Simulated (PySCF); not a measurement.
# C5H12N2: runs on many settings

Aim: see how C5H12N2 (`CCNC/C=N/C`) answers to the choice of functional, basis, grid and SCF options.

Programs: PySCF 2.14.0, with density-fitted response routines of our own. Each step states its level of theory. These are calculated values for one molecule, in the gas phase or a continuum, unless marked as measured. Atoms are numbered from 0 throughout.

**1. The molecule as given**

19 atoms, charge 0, multiplicity 1; geometry from: GFN2-xTB.

Bonds of the start (Å): C0–C1 1.52, C1–N2 1.45, N2–C3 1.45, C3–C4 1.49, C4–N5 1.25, N5–C6 1.43, C0–H7 1.09, C0–H8 1.09, C0–H9 1.09, C1–H10 1.11, C1–H11 1.09, N2–H12 1.02, C3–H13 1.10, C3–H14 1.10, C4–H15 1.10, C6–H16 1.09, C6–H17 1.09, C6–H18 1.10.

**2. TDDFT and polarisability: revPBE/def2-SVPD**

The job: settings as JSON, then the geometry in Å.

```
{"job": {"kind": "uv", "xc": "revPBE", "basis": "def2-SVPD", "nstates": 6, "ntriplets": 2, "tda": true, "scf": {"conv": 0.01, "max_cycle": 71}}, "charge": 0, "multiplicity": 1}
C     -3.258203    -0.559833     0.408670
C     -2.175554     0.178533    -0.365396
N     -0.877967    -0.062939     0.236624
C      0.216333     0.582578    -0.465852
C      1.499184     0.339851     0.257758
N      2.559997     0.071440    -0.353787
C      3.777180    -0.137616     0.365035
H     -3.224004    -0.271682     1.455987
H     -4.239236    -0.319981     0.006922
H     -3.109340    -1.635745     0.341311
H     -2.207657    -0.120307    -1.429155
H     -2.360155     1.256842    -0.320424
H     -0.707009    -1.064476     0.279418
H      0.321208     0.265618    -1.516828
H      0.017116     1.662013    -0.460243
H      1.431444     0.412344     1.353481
H      4.159199    -1.126343     0.108748
H      4.505935     0.598575     0.023590
H      3.661724    -0.059621     1.454949
```

Method: TDA revPBE/def2-SVPD, vertical, gas phase, core orbitals frozen in the response.

Launch:

```sh
> OMP_NUM_THREADS=1 python probes_run.py task.json out
```

One launch serves the whole session: the jobs run in the order shown.

Standard output:

```text
final grid: 142488 points
cycle   1  E = -306.8456096903  dE =  4.423e-01  |g| = 5.418e-01  |ddm| = 6.108e+00
cycle   2  E = -306.7018125627  dE =  1.438e-01  |g| = 9.287e-01  |ddm| = 3.914e+00
cycle   3  E = -306.9189184476  dE = -2.171e-01  |g| = 2.295e-01  |ddm| = 2.663e+00
cycle   4  E = -306.9301560415  dE = -1.124e-02  |g| = 6.796e-02  |ddm| = 3.738e-01
cycle   5  E = -306.9311010399  dE = -9.450e-04  |g| = 2.697e-02  |ddm| = 1.380e-01
converged SCF energy = -306.9311010399

Static polarisability (au): isotropic 86.165, principal 67.152 76.673 114.670

Singlet excitations
state   eV       nm        f      main configurations
  1   4.0595    305.4   0.00496   H->L 0.99
  2   4.9408    250.9   0.00147   H-1->L 0.99
  3   5.3024    233.8   0.00795   H->L+1 0.99
  4   5.5552    223.2   0.00286   H->L+2 1.00
  5   5.8393    212.3   0.00125   H-1->L+1 0.98
  6   5.8653    211.4   0.02128   H->L+3 0.99

Triplet excitations (Tamm-Dancoff, eV): 3.9193 4.1475
```

It took 41 s on 1 thread of Arm Neoverse N1, shared host; peak memory 0.72 GiB.

It converged, yet the result is unsound: the SCF threshold of 0.01 Eh is far too loose.

**3. Indirect couplings: B97-2/3-21G in acetonitrile**

The job, as its differences from that of step 2:

```diff
@@ -1,2 +1,2 @@
-{"job": {"kind": "uv", "xc": "revPBE", "basis": "def2-SVPD", "nstates": 6, "ntriplets": 2, "tda": true, "scf": {"conv": 0.01, "max_cycle": 71}}, "charge": 0, "multiplicity": 1}
+{"job": {"kind": "j", "xc": "B97-2", "basis": "3-21G", "solvent": "acetonitrile"}, "charge": 0, "multiplicity": 1}
 C     -3.258203    -0.559833     0.408670
```

Level: B97-2/3-21G indirect spin-spin coupling, non-relativistic, IEF-PCM acetonitrile.

Standard output:

```text
coarse grid: 15000 points
cycle   1  E = -305.3836571599  dE =  5.437e-01  |g| = 3.568e-01  |ddm| = 3.993e+00
cycle   2  E = -305.3692928475  dE =  1.436e-02  |g| = 4.548e-01  |ddm| = 8.827e-01
cycle   3  E = -305.4146036378  dE = -4.531e-02  |g| = 8.560e-02  |ddm| = 4.678e-01
cycle   4  E = -305.4161324970  dE = -1.529e-03  |g| = 2.898e-02  |ddm| = 9.665e-02
cycle   5  E = -305.4163122193  dE = -1.797e-04  |g| = 6.223e-03  |ddm| = 3.188e-02
cycle   6  E = -305.4163205542  dE = -8.335e-06  |g| = 1.141e-03  |ddm| = 7.095e-03
final grid: 142488 points
cycle   7  E = -305.4329893669  dE = -2.564e-05  |g| = 4.449e-03  |ddm| = 2.023e-02
cycle   8  E = -305.4329892317  dE =  1.352e-07  |g| = 4.689e-03  |ddm| = 1.035e-02
cycle   9  E = -305.4329942819  dE = -5.050e-06  |g| = 4.678e-04  |ddm| = 5.097e-03
cycle  10  E = -305.4329943281  dE = -4.619e-08  |g| = 9.009e-05  |ddm| = 5.428e-04
cycle  11  E = -305.4329943289  dE = -8.430e-10  |g| = 6.958e-05  |ddm| = 1.462e-04
cycle  12  E = -305.4329943300  dE = -1.108e-09  |g| = 8.530e-06  |ddm| = 6.240e-05
cycle  13  E = -305.4329943300  dE = -2.149e-11  |g| = 2.507e-06  |ddm| = 1.130e-05
converged SCF energy = -305.4329943300

Indirect spin-spin couplings (Hz)
  i      j    bonds     total        FC       PSO       DSO        SD
  0 C    1 C    1     29.223    29.165    -0.134     0.192         -
  0 C    2 N    2     -2.369    -2.437     0.060    -0.006     0.015
  0 C    3 C    3      4.206     4.281    -0.006    -0.069         -
  0 C    7 H    1     95.238    93.385     1.125     0.728         -
  0 C    8 H    1     93.574    91.704     1.176     0.694         -
  0 C    9 H    1     94.450    92.560     1.162     0.728         -
  0 C   10 H    2     -1.365    -1.293     0.103    -0.175         -
  0 C   11 H    2     -3.349    -3.298     0.128    -0.179         -
  0 C   12 H    3      1.050     0.984     0.007     0.060         -
  0 C   13 H    4     -0.401    -0.272     0.104    -0.233         -
  0 C   14 H    4     -0.181    -0.056     0.109    -0.234         -
  1 C    2 N    1     -3.919    -3.588     0.129    -0.103    -0.357
  1 C    3 C    2     -0.126     0.034    -0.169     0.009         -
  1 C    4 C    3      5.152     5.180     0.025    -0.053         -
  1 C    5 N    4     -0.394    -0.404    -0.016     0.020     0.006
  1 C    6 C    5      0.245     0.265     0.024    -0.044         -
  1 C    7 H    2     -3.655    -3.637     0.113    -0.132         -
  1 C    8 H    2     -1.693    -1.680     0.135    -0.148         -
  1 C    9 H    2     -3.564    -3.523     0.099    -0.140         -
  1 C   10 H    1     97.186    95.486     0.690     1.010         -
  1 C   11 H    1    101.136    99.475     0.645     1.015         -
  1 C   12 H    2     -0.982    -0.859     0.107    -0.230         -
  1 C   13 H    3      1.233     1.240    -0.037     0.030         -
  1 C   14 H    3      1.494     1.474    -0.056     0.077         -
  1 C   15 H    4     -0.310    -0.185     0.087    -0.213         -
  1 C   17 H    6     -0.151    -0.052     0.065    -0.165         -
  2 N    3 C    1     -4.284    -3.877     0.076    -0.107    -0.376
  2 N    4 C    2     -2.940    -2.960     0.023    -0.023     0.019
  2 N    5 N    3      1.237     1.221     0.033    -0.008    -0.008
  2 N    6 C    4      0.167     0.160    -0.012     0.017     0.002
  2 N    7 H    3     -0.982    -0.946    -0.007    -0.040     0.011
  2 N    8 H    3     -5.484    -5.604    -0.049     0.171    -0.002
  2 N    9 H    3     -1.006    -0.972    -0.036    -0.013     0.015
  2 N   10 H    2      0.077     0.054    -0.046     0.061     0.009
  2 N   11 H    2     -1.556    -1.470    -0.112     0.019     0.007
  2 N   12 H    1    -47.357   -45.029    -1.961    -0.514     0.148
  2 N   13 H    2      0.615     0.637    -0.091     0.060     0.009
  2 N   14 H    2      0.591     0.735    -0.166     0.012     0.011
  2 N   15 H    3     -0.778    -0.692    -0.021    -0.077     0.011
  2 N   16 H    5     -0.910    -0.942    -0.027     0.054     0.004
  2 N   17 H    5     -0.533    -0.577    -0.037     0.085    -0.005
  3 C    4 C    1     42.445    43.127    -0.949     0.267         -
  3 C    5 N    2     -7.826    -8.075     0.263     0.004    -0.018
  3 C    6 C    3      6.760     6.855    -0.019    -0.076         -
  3 C    7 H    4     -0.395    -0.243     0.077    -0.229         -
  3 C    8 H    4      0.717     0.881     0.124    -0.287         -
  3 C    9 H    4     -0.404    -0.259     0.082    -0.227         -
  3 C   10 H    3      1.599     1.560    -0.031     0.071         -
  3 C   11 H    3      1.096     1.078    -0.055     0.072         -
  3 C   12 H    2     -0.717    -0.593     0.071    -0.195         -
  3 C   13 H    1    100.584    98.849     0.641     1.094         -
  3 C   14 H    1    100.562    98.792     0.683     1.087         -
  3 C   15 H    2      6.663     6.813    -0.037    -0.112         -
  3 C   16 H    4     -1.385    -1.214     0.083    -0.255         -
  3 C   17 H    4     -1.514    -1.341     0.072    -0.245         -
  3 C   18 H    4     -0.493    -0.359     0.086    -0.220         -
  4 C    5 N    1     -7.206   -11.521     5.647    -0.092    -1.241
  4 C    6 C    2     -2.704    -2.232    -0.409    -0.064         -
  4 C   10 H    4     -0.418    -0.318     0.088    -0.188         -
  4 C   12 H    3      0.567     0.447    -0.068     0.188         -
  4 C   13 H    2     -3.020    -2.789    -0.207    -0.023         -
  4 C   14 H    2     -7.351    -7.377    -0.009     0.035         -
  4 C   15 H    1    107.177   106.208    -0.168     1.137         -
  4 C   16 H    3      7.155     7.634    -0.022    -0.457         -
  4 C   17 H    3      7.270     7.742    -0.026    -0.445         -
  4 C   18 H    3      6.124     6.509    -0.457     0.072         -
  5 N    6 C    1      1.584     1.244     0.691    -0.088    -0.263
  5 N   13 H    3     -1.403    -1.559     0.218    -0.060    -0.002
  5 N   14 H    3     -2.628    -2.866     0.136     0.102    -0.000
  5 N   15 H    2      3.766     2.154     1.391     0.202     0.018
  5 N   16 H    2      0.484     0.335     0.117     0.051    -0.020
  5 N   17 H    2      0.910     0.780     0.099     0.052    -0.021
  5 N   18 H    2      0.385    -0.012     0.278     0.105     0.014
  6 C   13 H    4     -0.763    -0.581     0.089    -0.271         -
  6 C   14 H    4     -1.380    -1.200     0.091    -0.271         -
  6 C   15 H    3      8.071     8.263    -0.181    -0.011         -
  6 C   16 H    1     99.449    97.908     0.794     0.748         -
  6 C   17 H    1     99.173    97.629     0.797     0.747         -
  6 C   18 H    1     92.685    91.117     0.793     0.775         -
  7 H    8 H    2    -12.053   -10.573     1.097    -2.577         -
  7 H    9 H    2    -11.465   -10.092     1.053    -2.426         -
  7 H   10 H    3      7.489     9.200     1.063    -2.775         -
  7 H   11 H    3      2.433     2.771     0.111    -0.449         -
  7 H   12 H    4     -0.348    -0.119     0.032    -0.261         -
  7 H   13 H    5     -0.597     0.094     0.498    -1.189         -
  7 H   14 H    5     -0.359    -0.008     0.230    -0.581         -
  7 H   16 H    8     -0.220     0.001     0.132    -0.353         -
  7 H   17 H    8     -0.274     0.001     0.177    -0.452         -
  8 H    9 H    2    -12.219   -10.781     1.099    -2.537         -
  8 H   10 H    3      1.053     1.376     0.109    -0.432         -
  8 H   11 H    3      2.277     2.568     0.079    -0.369         -
  8 H   12 H    4     -1.278    -0.277     0.636    -1.636         -
  8 H   13 H    5     -0.610    -0.112     0.384    -0.881         -
  8 H   14 H    5     -0.586    -0.118     0.380    -0.848         -
  8 H   15 H    6     -0.410     0.007     0.320    -0.737         -
  8 H   16 H    8     -0.241     0.050     0.195    -0.485         -
  8 H   17 H    8     -0.284     0.036     0.221    -0.542         -
  8 H   18 H    8     -0.274    -0.001     0.196    -0.469         -
  9 H   10 H    3      3.005     3.333     0.073    -0.401         -
  9 H   11 H    3      8.082     9.826     1.047    -2.791         -
  9 H   12 H    4      0.847    -0.073    -0.737     1.658         -
  9 H   13 H    5     -0.353    -0.003     0.205    -0.555         -
  9 H   14 H    5     -0.649     0.048     0.515    -1.212         -
  9 H   15 H    6     -0.188     0.006     0.145    -0.339         -
  9 H   17 H    8     -0.270     0.017     0.189    -0.476         -
 10 H   11 H    2     -9.595    -8.695     0.855    -1.756         -
 10 H   12 H    3      0.552     1.112     0.110    -0.670         -
 10 H   13 H    4      1.353     0.631    -0.679     1.401         -
 10 H   14 H    4      0.225     0.454     0.121    -0.350         -
 10 H   15 H    5     -0.553     0.093     0.495    -1.141         -
 10 H   16 H    7     -0.295    -0.026     0.155    -0.424         -
 10 H   17 H    7     -0.348    -0.009     0.219    -0.559         -
 10 H   18 H    7     -0.345     0.007     0.245    -0.597         -
 11 H   12 H    3      7.501     9.705     1.241    -3.444         -
 11 H   13 H    4      0.176     0.512     0.180    -0.516         -
 11 H   14 H    4      0.936    -0.014    -0.802     1.752         -
 11 H   15 H    5     -0.308     0.008     0.217    -0.534         -
 11 H   16 H    7     -0.413    -0.015     0.259    -0.657         -
 11 H   17 H    7     -0.310     0.014     0.207    -0.531         -
 11 H   18 H    7     -0.286     0.000     0.196    -0.482         -
 12 H   13 H    3      1.006     1.444     0.067    -0.505         -
 12 H   14 H    3      7.967    10.071     1.289    -3.393         -
 12 H   17 H    6     -0.561    -0.049     0.305    -0.818         -
 13 H   14 H    2    -12.070   -11.316     0.845    -1.599         -
 13 H   15 H    3      3.927     5.565     0.982    -2.619         -
 13 H   16 H    5      0.163     0.622     0.207    -0.666         -
 13 H   18 H    5     -0.714     0.039     0.450    -1.203         -
 14 H   15 H    3      0.929     1.329     0.260    -0.660         -
 14 H   16 H    5      2.472     3.263     0.458    -1.249         -
 14 H   17 H    5      3.235     3.680     0.192    -0.637         -
 14 H   18 H    5     -0.494     0.000     0.282    -0.777         -
 15 H   16 H    4     -3.139    -2.212     0.359    -1.286         -
 15 H   17 H    4     -3.152    -2.243     0.351    -1.260         -
 15 H   18 H    4      1.188     0.226    -0.882     1.843         -
 16 H   17 H    2    -15.739   -14.365     1.077    -2.450         -
 16 H   18 H    2    -10.086    -8.618     1.007    -2.475         -
 17 H   18 H    2    -10.463    -9.001     1.007    -2.469         -
```

Run time: 24 s. Hardware: 1 thread of Arm Neoverse N1, shared host; peak memory 0.62 GiB.

The basis is not made for couplings: without tight functions at the nuclei these values are rough.

Beyond four bonds or across contacts, the largest of 1 Hz or more: H14–H17 3.2 Hz, H14–H16 2.5 Hz.

Couplings of 1 Hz or more over one to four bonds, nine at most for each number, with means over like pairs (isotopes 13C, 1H, 15N):

| pair | bonds | J (Hz) | Fermi contact (Hz) | dihedral (°) |
| --- | --- | --- | --- | --- |
| C4–H15 | 1 | 107.2 | 106.2 | – |
| C3–H13 | 1 | 100.6 | 98.8 | – |
| C1–H10 | 1 | 99.2 | 97.5 | – |
| C6–H16 | 1 | 97.1 | 95.6 | – |
| C0–H7 | 1 | 94.4 | 92.5 | – |
| N2–H12 | 1 | -47.4 | -45.0 | – |
| C3–C4 | 1 | 42.4 | 43.1 | – |
| C0–C1 | 1 | 29.2 | 29.2 | – |
| C4–N5 | 1 | -7.2 | -11.5 | – |
| H16–H17 | 2 | -12.1 | -10.7 | – |
| H13–H14 | 2 | -12.1 | -11.3 | – |
| H7–H8 | 2 | -11.9 | -10.5 | – |
| H10–H11 | 2 | -9.6 | -8.7 | – |
| C3–N5 | 2 | -7.8 | -8.1 | – |
| C3–H15 | 2 | 6.7 | 6.8 | – |
| C4–H13 | 2 | -5.2 | -5.1 | – |
| N5–H15 | 2 | 3.8 | 2.2 | – |
| C1–H7 | 2 | -3.0 | -2.9 | – |
| C6–H15 | 3 | 8.1 | 8.3 | -1 |
| C4–H16 | 3 | 6.8 | 7.3 | – |
| C3–C6 | 3 | 6.8 | 6.9 | 179 |
| C1–C4 | 3 | 5.2 | 5.2 | 177 |
| H12–H13 | 3 | 4.5 | 5.8 | – |
| C0–C3 | 3 | 4.2 | 4.3 | 179 |
| H7–H10 | 3 | 4.1 | 4.8 | – |
| H10–H12 | 3 | 4.0 | 5.4 | – |
| N2–H7 | 3 | -2.5 | -2.5 | – |
| H15–H16 | 4 | -1.7 | -1.4 | – |
| H10–H13 | 4 | 1.1 | 0.3 | – |
| C3–H16 | 4 | -1.1 | -1.0 | – |
| C6–H13 | 4 | -1.1 | -0.9 | – |

Means hide unlike values in this fixed geometry: C4–H13 from -7.4 to -3.0 Hz; H12–H13 from 1.0 to 8.0 Hz; H7–H10 from 1.1 to 8.1 Hz. They hold only if the pairs exchange fast.

The spin-dipole term was solved for some atoms only; pairs without it lack that part.

Quadrupole couplings from the field gradients of the same density:

```csv
atom,isotope,eQq/h (MHz),η
N2,14N,-5.335,0.12
N5,14N,-4.630,0.25
```

**4. TDDFT and polarisability: PBE0/def2-SVPD**

The job, as its differences from that of step 3:

```diff
@@ -1,2 +1,2 @@
-{"job": {"kind": "j", "xc": "B97-2", "basis": "3-21G", "solvent": "acetonitrile"}, "charge": 0, "multiplicity": 1}
+{"job": {"kind": "uv", "xc": "PBE0", "basis": "def2-SVPD", "nstates": 3, "ntriplets": 5, "tda": false, "scf": {"guess": "vsap", "aux": "def2-universal-jkfit"}}, "charge": 0, "multiplicity": 1}
 C     -3.258203    -0.559833     0.408670
```

Level: TDDFT PBE0/def2-SVPD, vertical, gas phase, core orbitals frozen in the response.

Standard output:

```text
final grid: 142488 points
cycle   1  E = -299.1124423573  dE =  5.711e+00  |g| = 4.346e+00  |ddm| = 2.062e+02
cycle   2  E = -272.5013092872  dE =  2.661e+01  |g| = 9.405e+00  |ddm| = 2.074e+02
cycle   3  E = -304.5440281358  dE = -3.204e+01  |g| = 2.857e+00  |ddm| = 2.488e+01
cycle   4  E = -306.0058747899  dE = -1.462e+00  |g| = 1.563e+00  |ddm| = 5.697e+00
cycle   5  E = -306.5422169581  dE = -5.363e-01  |g| = 6.908e-01  |ddm| = 2.837e+00
cycle   6  E = -306.6383581738  dE = -9.614e-02  |g| = 2.584e-01  |ddm| = 1.159e+00
cycle   7  E = -306.6566776662  dE = -1.832e-02  |g| = 5.230e-02  |ddm| = 5.623e-01
cycle   8  E = -306.6570823195  dE = -4.047e-04  |g| = 3.008e-02  |ddm| = 1.284e-01
cycle   9  E = -306.6572892096  dE = -2.069e-04  |g| = 4.613e-03  |ddm| = 5.819e-02
cycle  10  E = -306.6572936540  dE = -4.444e-06  |g| = 1.170e-03  |ddm| = 1.177e-02
cycle  11  E = -306.6572939757  dE = -3.217e-07  |g| = 3.339e-04  |ddm| = 3.056e-03
cycle  12  E = -306.6572939984  dE = -2.276e-08  |g| = 1.324e-04  |ddm| = 6.298e-04
cycle  13  E = -306.6572940020  dE = -3.510e-09  |g| = 6.003e-05  |ddm| = 2.934e-04
cycle  14  E = -306.6572940029  dE = -9.015e-10  |g| = 1.355e-05  |ddm| = 9.332e-05
converged SCF energy = -306.6572940029

Static polarisability (au): isotropic 82.490, principal 65.360 73.173 108.938

Singlet excitations
state   eV       nm        f      main configurations
  1   5.0597    245.0   0.00103   H-1->L 0.85, H->L 0.14
  2   5.3648    231.1   0.00627   H->L 0.85, H-1->L 0.14
  3   6.2261    199.1   0.00841   H->L+1 0.94

Triplet excitations (Tamm-Dancoff, eV): 4.2336 4.8620 5.2894 6.0283 6.7009
```

Run time: 68 s. Hardware: 1 thread of Arm Neoverse N1, shared host; peak memory 1 GiB.

The orbitals next to the gap, with their largest atomic shares:

```
orbital     eV                        atoms
 HOMO−3  -9.84   C1 22 %, C0 22 %, H11 12 %
 HOMO−2  -8.35    N5 35 %, C4 25 %, C6 12 %
 HOMO−1  -7.12    N5 57 %, C4 13 %, C6 10 %
   HOMO  -6.62     N2 58 %, C1 10 %, C3 9 %
   LUMO  -0.04     N5 35 %, C4 33 %, C3 7 %
 LUMO+1   0.84    C0 20 %, C1 16 %, H12 7 %
 LUMO+2   1.15  C6 36 %, H18 11 %, H17 10 %
```

With each of the 3 states as a Gaussian band of 0.4 eV half-width at 1/e, the curve within the window shown has maxima at 232 nm (ε 280), 199 nm (ε 340) L/(mol cm). Beyond the last state computed it falls off for lack of states. The curve at chosen wavelengths:

| nm | ε (L/mol/cm) |
| --- | --- |
| 190 | 194 |
| 194 | 287 |
| 197 | 332 |
| 201 | 338 |
| 204 | 308 |
| 208 | 247 |
| 211 | 209 |
| 215 | 185 |
| 218 | 191 |
| 222 | 221 |
| 225 | 248 |
| 229 | 275 |
| 232 | 281 |
| 236 | 269 |
| 239 | 247 |
| 243 | 207 |
| 246 | 173 |
| 250 | 130 |
| 253 | 102 |
| 257 | 71 |
| 260 | 52 |
| 264 | 34 |
| 267 | 24 |
| 271 | 15 |
| 274 | 10 |
| 278 | 6 |

Further results of this job:

```
           property  computed
  dipole moment (D)      0.77
polarisability (Å³)     12.22
 HOMO–LUMO gap (eV)      6.58
      −ε(HOMO) (eV)      6.62
```

**5. Ultraviolet spectrum: HCTH407/def2-SVPD in benzene**

The job, as its differences from that of step 4:

```diff
@@ -1,2 +1,2 @@
-{"job": {"kind": "uv", "xc": "PBE0", "basis": "def2-SVPD", "nstates": 3, "ntriplets": 5, "tda": false, "scf": {"guess": "vsap", "aux": "def2-universal-jkfit"}}, "charge": 0, "multiplicity": 1}
+{"job": {"kind": "uv", "xc": "HCTH407", "basis": "def2-SVPD", "solvent": "benzene", "nstates": 1, "ntriplets": 2, "tda": false}, "charge": 0, "multiplicity": 1}
 C     -3.258203    -0.559833     0.408670
```

Method: TDDFT HCTH407/def2-SVPD, vertical, IEF-PCM benzene (non-equilibrium linear response), core orbitals frozen in the response.

Standard output:

```text
coarse grid: 15000 points
cycle   1  E = -306.9001890892  dE =  4.034e-01  |g| = 5.637e-01  |ddm| = 6.001e+00
cycle   2  E = -306.7488390472  dE =  1.514e-01  |g| = 9.568e-01  |ddm| = 4.606e+00
cycle   3  E = -306.9827467095  dE = -2.339e-01  |g| = 2.155e-01  |ddm| = 3.199e+00
cycle   4  E = -306.9927907254  dE = -1.004e-02  |g| = 6.132e-02  |ddm| = 3.853e-01
cycle   5  E = -306.9935492954  dE = -7.586e-04  |g| = 2.548e-02  |ddm| = 1.580e-01
cycle   6  E = -306.9936940702  dE = -1.448e-04  |g| = 5.481e-03  |ddm| = 6.754e-02
cycle   7  E = -306.9937007434  dE = -6.673e-06  |g| = 1.015e-03  |ddm| = 2.393e-02
final grid: 142488 points
cycle   8  E = -307.0288042003  dE = -1.078e-04  |g| = 6.170e-03  |ddm| = 2.825e-01
cycle   9  E = -307.0287933504  dE =  1.085e-05  |g| = 9.097e-03  |ddm| = 2.571e-02
cycle  10  E = -307.0288153262  dE = -2.198e-05  |g| = 9.810e-04  |ddm| = 1.246e-02
cycle  11  E = -307.0288154236  dE = -9.746e-08  |g| = 7.627e-04  |ddm| = 2.985e-03
cycle  12  E = -307.0288155567  dE = -1.331e-07  |g| = 1.425e-04  |ddm| = 1.425e-03
cycle  13  E = -307.0288155617  dE = -4.961e-09  |g| = 3.045e-05  |ddm| = 2.371e-04
cycle  14  E = -307.0288155619  dE = -2.378e-10  |g| = 5.965e-06  |ddm| = 6.019e-05
converged SCF energy = -307.0288155619

Static polarisability (au): isotropic 96.832, principal 76.312 89.027 125.157

Singlet excitations
state   eV       nm        f      main configurations
  1   4.1463    299.0   0.00560   H->L 1.00

Triplet excitations (Tamm-Dancoff, eV): 4.0340 4.2910
```

Wall time 41 s (1 thread of Arm Neoverse N1, shared host); peak memory 0.85 GiB.

Key values: HOMO -5.37 eV, LUMO -1.28 eV; lowest singlet 4.15 eV.

(Part 1 of 2 ends here.)
